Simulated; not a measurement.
# In16BiP15: gaps at several levels of theory, part 3 of 3

Aim: the band edges of In16BiP15 at several levels of theory, all at one geometry, and what each level costs.

DFT PBEsol, scalar-relativistic, plane waves, PAW. The steps go on from the part before. Steps at another level of theory say so in their titles or inputs.

## Step 6: The run at PBEsol

Contents of input.yaml:

```yaml
crystal:
  lattice:
    - [-5.9265996744, -5.9265996744, 5.9265996744]
    - [5.9265996744, 5.9265996744, 5.9265996744]
    - [-5.9265996744, 5.9265996744, -5.9265996744]
  atoms:
    - { symbol: In, position: [0.0, -0.0231768115, 0.0] }
    - { symbol: In, position: [0.2461943015, -0.0019229258, 0.7480770742] }
    - { symbol: In, position: [0.0, 0.25, 0.7268231885] }
    - { symbol: In, position: [0.5018827727, 0.0038056985, 0.5018827727] }
    - { symbol: In, position: [0.2519229258, 0.25, 0.4981172273] }
    - { symbol: In, position: [0.0, 0.5019229258, 0.4981172273] }
    - { symbol: In, position: [0.7480770742, -0.0019229258, 0.2461943015] }
    - { symbol: In, position: [0.4981172273, 0.25, 0.2519229258] }
    - { symbol: In, position: [0.2731768115, 0.5231768115, 0.2731768115] }
    - { symbol: In, position: [0.0, 0.7481172273, 0.2519229258] }
    - { symbol: In, position: [0.7268231885, 0.25, 0.0] }
    - { symbol: In, position: [0.4981172273, 0.5019229258, 0.0] }
    - { symbol: In, position: [0.2519229258, 0.7481172273, 0.0] }
    - { symbol: In, position: [0.7480770742, 0.4961943015, 0.7480770742] }
    - { symbol: In, position: [0.5018827727, 0.7518827727, 0.7538056985] }
    - { symbol: In, position: [0.7538056985, 0.7518827727, 0.5018827727] }
    - { symbol: Bi, position: [0.0, 0.25, 0.0] }
    - { symbol: P, position: [0.2537200772, 0.25, 0.7468794087] }
    - { symbol: P, position: [0.0, 0.5037200772, 0.7468794087] }
    - { symbol: P, position: [0.5, 0.25, 0.5] }
    - { symbol: P, position: [0.2531205913, 0.5031205913, 0.5068406685] }
    - { symbol: P, position: [0.0, 0.75, 0.5] }
    - { symbol: P, position: [0.7468794087, 0.25, 0.2537200772] }
    - { symbol: P, position: [0.5068406685, 0.5031205913, 0.2531205913] }
    - { symbol: P, position: [0.2531205913, 0.7568406685, 0.2531205913] }
    - { symbol: P, position: [0.0, -0.0031205913, 0.2537200772] }
    - { symbol: P, position: [0.7468794087, 0.5037200772, 0.0] }
    - { symbol: P, position: [0.5, 0.75, 0.0] }
    - { symbol: P, position: [0.2537200772, -0.0031205913, 0.0] }
    - { symbol: P, position: [0.7462799228, 0.7431593315, 0.7462799228] }
    - { symbol: P, position: [0.4931593315, -0.0037200772, 0.7462799228] }
    - { symbol: P, position: [0.7462799228, -0.0037200772, 0.4931593315] }
basis:
  ecutwfc: 420
kpoints:
  mp_grid: { grid: [4, 4, 4] }
  band_path: { path: [[0.0, 0.0, 0.0], [0.05, 0.0, 0.0]], npoints: 1 }
hamiltonian:
  xc: pbesol
scf:
  occupations: { method: gaussian, width: 0.02 }
  n_extra_bands: 19
output:
  forces: true
  stress: true
  eigenvalues: true
  write_density: true
  write_potential: true
  elf: true
  volumetric_format: npy
```

Command:

```
> dft run input.yaml --threads 8 --pin off --max-ram 22528MiB --backend cpu --events-out ev --progress --plain --runs-dir out
```

The log of the run, cut to the lines that bear on the results:

```text
Warning: RAYON_NUM_THREADS=8 ignored (pool sized by the plan → 8); use --threads N
scf.n_extra_bands = 19 over 149 filled bands (N_el = 298.0): the run solves 168 bands
[...]
Pseudopotentials: kind: paw
Pseudopotential: In, paw, valence charge 13, recommended cutoff 420 eV (normal), In.paw
Pseudopotential: Bi, paw, valence charge 15, recommended cutoff 420 eV (normal), Bi.paw
Pseudopotential: P, paw, valence charge 5, recommended cutoff 420 eV (normal), P.paw
[...]
  atom   5  In     0.00499624     0.00312611    -0.00312611
  atom   6  In    -0.00312611    -0.00499624    -0.00312611
  atom   7  In    -0.00312611     0.00312611     0.00499624
  atom   8  In     0.00499624    -0.00312611     0.00312611
[...]
--- Stress (GPa, compression-positive) ---
        0.007834       0.000000      -0.000000
        0.000000       0.007834       0.000000
       -0.000000       0.000000       0.007834
  P = ⅓ Tr σ = 0.0078 GPa (0.078 kbar)
--- Band table (eV; the first three rows and the last of 8) ---
[...]
```

Wall time 9.3 s (8 threads of AMD EPYC 9R45 (Zen 5), shared host); peak memory 4.3 GiB.

Levels at named points, in eV from the top of the last band filled by count:

```csv
point,band 147,band 148,band 149,band 150,band 151,band 152
Γ,0.00,0.00,0.00,0.30,1.35,1.57
near G,-0.14,-0.01,0.00,0.43,1.36,1.58
```

## Step 7: Levels with r2SCAN

Changes to input.yaml since step 6:

```diff
@@ -39,3 +39,3 @@
 basis:
-  ecutwfc: 420
+  ecutwfc: 500
 kpoints:
@@ -44,3 +44,3 @@
 hamiltonian:
-  xc: pbesol
+  xc: r2scan
 scf:
@@ -52,5 +52 @@
   eigenvalues: true
-  write_density: true
-  write_potential: true
-  elf: true
-  volumetric_format: npy
```

Command:

```
> dft run input.yaml --threads 8 --pin off --max-ram 22528MiB --backend cpu --events-out ev --progress --plain --runs-dir out
```

The log of the run, cut to the lines that bear on the results:

```text
Warning: RAYON_NUM_THREADS=8 ignored (pool sized by the plan → 8); use --threads N
scf.n_extra_bands = 19 over 149 filled bands (N_el = 298.0): the run solves 168 bands
[...]
[... 1 set-up line as earlier in the session ...]
Pseudopotential: In, paw, valence charge 13, recommended cutoff 500 eV (meta_gga), In.paw
Pseudopotential: Bi, paw, valence charge 15, recommended cutoff 500 eV (meta_gga), Bi.paw
Pseudopotential: P, paw, valence charge 5, recommended cutoff 500 eV (meta_gga), P.paw
[...]
  atom   5  In     0.00848074     0.00279790    -0.00279790
  atom   6  In    -0.00279790    -0.00848074    -0.00279790
  atom   7  In    -0.00279790     0.00279790     0.00848074
  atom   8  In     0.00848074    -0.00279790     0.00279790
[...]
--- Stress (GPa, compression-positive) ---
        1.001555      -0.000000      -0.000000
       -0.000000       1.001555      -0.000000
       -0.000000       0.000000       1.001555
  P = ⅓ Tr σ = 1.0016 GPa (10.016 kbar)
--- Band table (eV; the first three rows and the last of 8) ---
[...]
```

It took 13 s on 8 threads of AMD EPYC 9R45 (Zen 5), shared host; peak memory 6.5 GiB.

Levels at named points, in eV from the top of the last band filled by count:

```csv
point,band 147,band 148,band 149,band 150,band 151,band 152
Γ,0.00,0.00,0.00,0.81,1.70,1.93
near G,-0.08,-0.01,0.00,0.89,1.72,1.94
```

## Step 8: All levels side by side

```csv
level,k mesh,gap (eV),least direct gap (eV),top at,bottom at,CPU time (s)
PBEsol,4×4×4,0.30,0.30,Γ,Γ,66
r2SCAN,4×4×4,0.81,0.81,Γ,Γ,96
```

Gaps are by band count over the mesh and the named points; a gap of 0 means that the bands overlap or touch.

## Step 9: What came out

The summary covers parts 1 to 3. Changes of volume or cell count from the first structure of part 1.

```
                                                               quantity                                                                         value
                                            relaxed cell (conventional)  a = 11.853 Å, b = 11.853 Å, c = 11.853 Å, α = 90.00°, β = 90.00°, γ = 90.00°
                                                   space group (0.01 Å)                                                               I-43m (No. 217)
                                                                 volume                                                                 26.02 Å³/atom
formation energy (elements from runs with the same settings, not shown)                                                                 -0.18 eV/atom
                                                            gap, PBEsol                                                               0.30 eV, direct
                                                            gap, r2SCAN                                                               0.81 eV, direct
```

What this shows: The volume hardly moved (+0.5 %). The gap runs from 0.30 eV (PBEsol) to 0.81 eV (r2SCAN). Spin-orbit coupling is left out, which matters for the bands of Bi.

These are semilocal Kohn-Sham gaps, which aren't the measured quantity. Such gaps usually fall short of the measured ones; spin-orbit coupling, left out here, narrows gaps with Bi, so the two errors partly cancel.
